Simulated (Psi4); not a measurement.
**M06-2X/6-311+G(d,p) run of CHBClN (SMILES N#CBCl)**

Aim: the vertical ionisation energy of CHBClN at M06-2X/6-311+G**, from 2 runs. 

The results are computed with Psi4 1.11.

4 further runs of the same task are left out: 4 set aside as unsound or not needed.

### 1 The structure to begin with

The species is CHBClN (5 atoms), meant as a singlet with charge 0. As SMILES, `N#CBCl`. The shape is that of a PBE0-D4/def2-TZVP optimisation.

Bond lengths: N1–C2 1.152 Å, C2–B3 1.528 Å, B3–Cl4 1.723 Å, B3–H5 1.187 Å. Angles: N1–C2–B3 178.6°, C2–B3–Cl4 119.2°, C2–B3–H5 120.7°, Cl4–B3–H5 120.1°.

### 2 Energy and gradient at M06-2X/6-311+G(d,p)

chbcln.json

```json
{
 "schema_name": "qcschema_input",
 "schema_version": 1,
 "molecule": {
  "schema_name": "qcschema_molecule",
  "schema_version": 2,
  "symbols": ["N", "C", "B", "Cl", "H"],
  "geometry": [1.99025955, -2.66659253, 2.30206437, 0.97018539, -1.19222821, 1.06618348, -0.33372563, 0.81201532, -0.55425667, -3.01316831, 0.00982658, -2.22269587, 0.48074633, 2.89789501, -0.66934099],
  "molecular_charge": 0,
  "molecular_multiplicity": 1,
  "fix_symmetry": "c1",
  "fix_com": true,
  "fix_orientation": true
 },
 "driver": "gradient",
 "model": {
  "method": "m06-2x",
  "basis": "6-311+G**"
 },
 "keywords": {
  "puream": true,
  "e_convergence": 1e-09,
  "d_convergence": 1e-08,
  "scf_type": "pk",
  "dft_radial_points": 99,
  "dft_spherical_points": 590,
  "scf_properties": ["LOWDIN_CHARGES", "DIPOLE", "WIBERG_LOWDIN_INDICES"]
 }
}
```

Command:

```console
$ psi4 --qcschema chbcln.json -n 1 --memory 1600MB
```

stdout:

```text
[...]
  Running in c1 symmetry.
[...]
  Nuclear repulsion =  106.510896853692174
[...]
  Multiplicity = 1
[...]
  Nalpha       = 18
  Nbeta        = 18
[...]
    Number of basis functions: 102
[...]
   @RKS iter   1:  -578.40653027400901   -6.99919e-01   4.39382e-03 DIIS/ADIIS
[...]
   @RKS iter  12:  -578.50867432710754   -2.50111e-12   4.05130e-09 DIIS
[...]
    Orbital Energies [Eh]
    ---------------------
    Doubly Occupied:
       1A   -102.709621     2A    -14.787740     3A    -10.583635
       4A     -9.853884     5A     -7.577118     6A     -7.574220
       7A     -7.572102     8A     -7.157756     9A     -1.042598
      10A     -0.979098    11A     -0.700883    12A     -0.557496
      13A     -0.518245    14A     -0.471427    15A     -0.464794
      16A     -0.429846    17A     -0.427424    18A     -0.406758
[...]
  @RKS Final Energy:  -578.50867432710754
   => Energetics <=
    Nuclear Repulsion Energy =            106.5108968536921736
    One-Electron Energy =               -1005.0025652836309291
    Two-Electron Energy =                 341.3770342544024743
    DFT Exchange-Correlation Energy =     -21.3940401515714207
    Empirical Dispersion Energy =           0.0000000000000000
    VV10 Nonlocal Energy =                  0.0000000000000000
    Total Energy =                       -578.5086743271076557
[...]
 Multipole Moments:
 ------------------------------------------------------------------------------------
     Multipole            Electronic (a.u.)      Nuclear  (a.u.)        Total (a.u.)
 ------------------------------------------------------------------------------------
 L = 1.  Multiply by 2.5417464519 to convert [e a0] to [Debye]
 Dipole X            :         32.2966306          -32.6588139           -0.3621833
 Dipole Y            :         19.4841584          -18.6944935            0.7896649
 Dipole Z            :         18.1862341          -18.7149027           -0.5286686
 Magnitude           :                                                    1.0169748
[...]
  -Total Gradient:
     Atom            X                  Y                   Z
    ------   -----------------  -----------------  -----------------
       1        0.001625053599    -0.002297894805     0.001949800386
       2       -0.003840359871     0.005750365378    -0.004720553863
       3       -0.002211528486    -0.008287478095     0.001206528610
       4        0.003046993421     0.001089041648     0.001834842807
       5        0.001300983775     0.003741234277    -0.000326112839
[...]
```

The result, in JSON:

```text
{
 "driver": "gradient",
 "model": {
  "method": "m06-2x",
  "basis": "6-311+G**"
 },
 "success": true,
 "return_result": [0.0016250535993442283, -0.002297894804985101, 0.0019498003860110025, -0.003840359870508042, 0.005750365378321187, -0.00472055386311096, -0.002211528485958847, -0.008287478095478824, 0.0012065286099395452, 0.0030469934211170974, 0.0010890416477159041, 0.0018348428074702605, 0.0013009837746936342, 0.003741234276966654, -0.000326112838814647],
 "properties": {
  "calcinfo_nbasis": 102,
  "calcinfo_nmo": 102,
  "calcinfo_nalpha": 18,
  "calcinfo_nbeta": 18,
  "calcinfo_natom": 5,
  "nuclear_repulsion_energy": 106.51089685369217,
  "return_energy": -578.5086743271075,
  "return_gradient": [0.0016250535993442283, -0.002297894804985101, 0.0019498003860110025, -0.003840359870508042, 0.005750365378321187, -0.00472055386311096, -0.002211528485958847, -0.008287478095478824, 0.0012065286099395452, 0.0030469934211170974, 0.0010890416477159041, 0.0018348428074702605, 0.0013009837746936342, 0.003741234276966654, -0.000326112838814647],
  "scf_one_electron_energy": -1005.0025652836309,
  "scf_two_electron_energy": 341.3770342544025,
  "scf_xc_energy": -21.39404015157142,
  "scf_dipole_moment": [-0.3621832915659553, 0.7896648545037976, -0.5286685829388311],
  "scf_total_energy": -578.5086743271075,
  "scf_total_gradient": [0.0016250535993442283, -0.002297894804985101, 0.0019498003860110025, -0.003840359870508042, 0.005750365378321187, -0.00472055386311096, -0.002211528485958847, -0.008287478095478824, 0.0012065286099395452, 0.0030469934211170974, 0.0010890416477159041, 0.0018348428074702605, 0.0013009837746936342, 0.003741234276966654, -0.000326112838814647],
  "scf_iterations": 12
 }
}
```

It took 56 s on 1 thread of AMD EPYC 7R43 (Zen 3), shared host; peak memory 0.69 GiB.

### 3 The doublet cation

chbcln.dat

```
memory 1.6 GB

molecule {
  1 2
  N      1.053200    -1.411100     1.218200
  C      0.513400    -0.630900     0.564200
  B     -0.176600     0.429700    -0.293300
  Cl    -1.594500     0.005200    -1.176200
  H      0.254400     1.533500    -0.354200
  symmetry c1
  no_reorient
  no_com
}

set basis 6-311+G**
set reference uks
set puream true
set e_convergence 1e-09
set d_convergence 1e-08
set scf_type pk
set dft_radial_points 99
set dft_spherical_points 590
set maxiter 200

gradient("m06-2x")
```

Command:

```console
$ psi4 chbcln.dat chbcln.out -n 1
```

chbcln.out:

```text
[...]
  Running in c1 symmetry.
[...]
  Nuclear repulsion =  106.510896882930652
[...]
  Multiplicity = 2
[...]
  Nalpha       = 18
  Nbeta        = 17
[...]
    Number of basis functions: 102
[...]
   @UKS iter   1:  -577.88732337267811   -1.80712e-01   5.03155e-03 DIIS/ADIIS
[...]
   @UKS iter  21:  -578.05057465836740   -5.11591e-12   4.18461e-09 DIIS
[...]
   @S^2 Observed:                7.545615281E-01
[...]
    Orbital Energies [Eh]
    ---------------------
    Alpha Occupied:
       1A   -103.070727     2A    -15.006892     3A    -10.800678
       4A    -10.207283     5A     -7.941174     6A     -7.927457
       7A     -7.923895     8A     -7.424880     9A     -1.313984
      10A     -1.250301    11A     -0.954749    12A     -0.845873
      13A     -0.809675    14A     -0.759765    15A     -0.735401
      16A     -0.667430    17A     -0.646543    18A     -0.637854
    Alpha Virtual:
      19A     -0.317762    20A     -0.193707    21A     -0.151768
      22A     -0.134018    23A     -0.114822    24A     -0.114177
      25A     -0.097556    26A     -0.096115    27A     -0.077912
[...]
  @UKS Final Energy:  -578.05057465836740
   => Energetics <=
    Nuclear Repulsion Energy =            106.5108968829306519
    One-Electron Energy =                -994.9618917007085201
    Two-Electron Energy =                 331.6126761253877930
    DFT Exchange-Correlation Energy =     -21.2122559659772705
    Empirical Dispersion Energy =           0.0000000000000000
    VV10 Nonlocal Energy =                  0.0000000000000000
    Total Energy =                       -578.0505746583673954
[...]
 Multipole Moments:
 ------------------------------------------------------------------------------------
     Multipole            Electronic (a.u.)      Nuclear  (a.u.)        Total (a.u.)
 ------------------------------------------------------------------------------------
 L = 1.  Multiply by 2.5417464519 to convert [e a0] to [Debye]
 Dipole X            :         30.8790431          -32.6588138           -1.7797707
 Dipole Y            :         19.4874796          -18.6944936            0.7929860
 Dipole Z            :         17.1204959          -18.7149027           -1.5944068
 Magnitude           :                                                    2.5176464
[...]
  -Total Gradient:
     Atom            X                  Y                   Z
    ------   -----------------  -----------------  -----------------
       1       -0.000009649448     0.000640004805    -0.000224593840
       2        0.003634627049    -0.008260703224     0.005420072868
       3       -0.006071300931     0.024693892049    -0.012728214273
       4        0.001256668309    -0.004944670734     0.002577702032
       5        0.001145541196    -0.012129808849     0.004923524503
[...]
```

Run time: 2.2 min. Hardware: 1 thread of AMD EPYC 7R43 (Zen 3), shared host; peak memory 0.71 GiB.

### 4 Outcome

At M06-2X/6-311+G**:

| quantity | value |
| --- | --- |
| singlet CHBClN: total energy | -578.50867 Eh |
| singlet CHBClN: dipole moment | 2.58 D |
| singlet CHBClN: HOMO energy | -11.07 eV |
| singlet CHBClN: LUMO energy | -2.27 eV |
| singlet CHBClN: HOMO–LUMO gap | 8.79 eV |
| singlet CHBClN: largest force on an atom | 0.445 eV/Å |
| doublet cation: total energy | -578.05057 Eh |
| doublet cation: HOMO energy (highest over α and β) | -17.23 eV |
| doublet cation: LUMO energy (lowest over α and β) | -13.88 eV |
| doublet cation: ⟨S²⟩ | 0.755 |
| doublet cation: largest force on an atom | 1.462 eV/Å |
| vertical ionisation energy (to the doublet cation) | 12.466 eV |

Removing an electron at fixed nuclei costs 12.47 eV (287 kcal/mol). The largest force (singlet CHBClN) is 0.45 eV/Å: the shape isn't a stationary point for this species at this level. The negative HOMO energy of the first species, 11.07 eV, lies 1.40 eV below that difference.
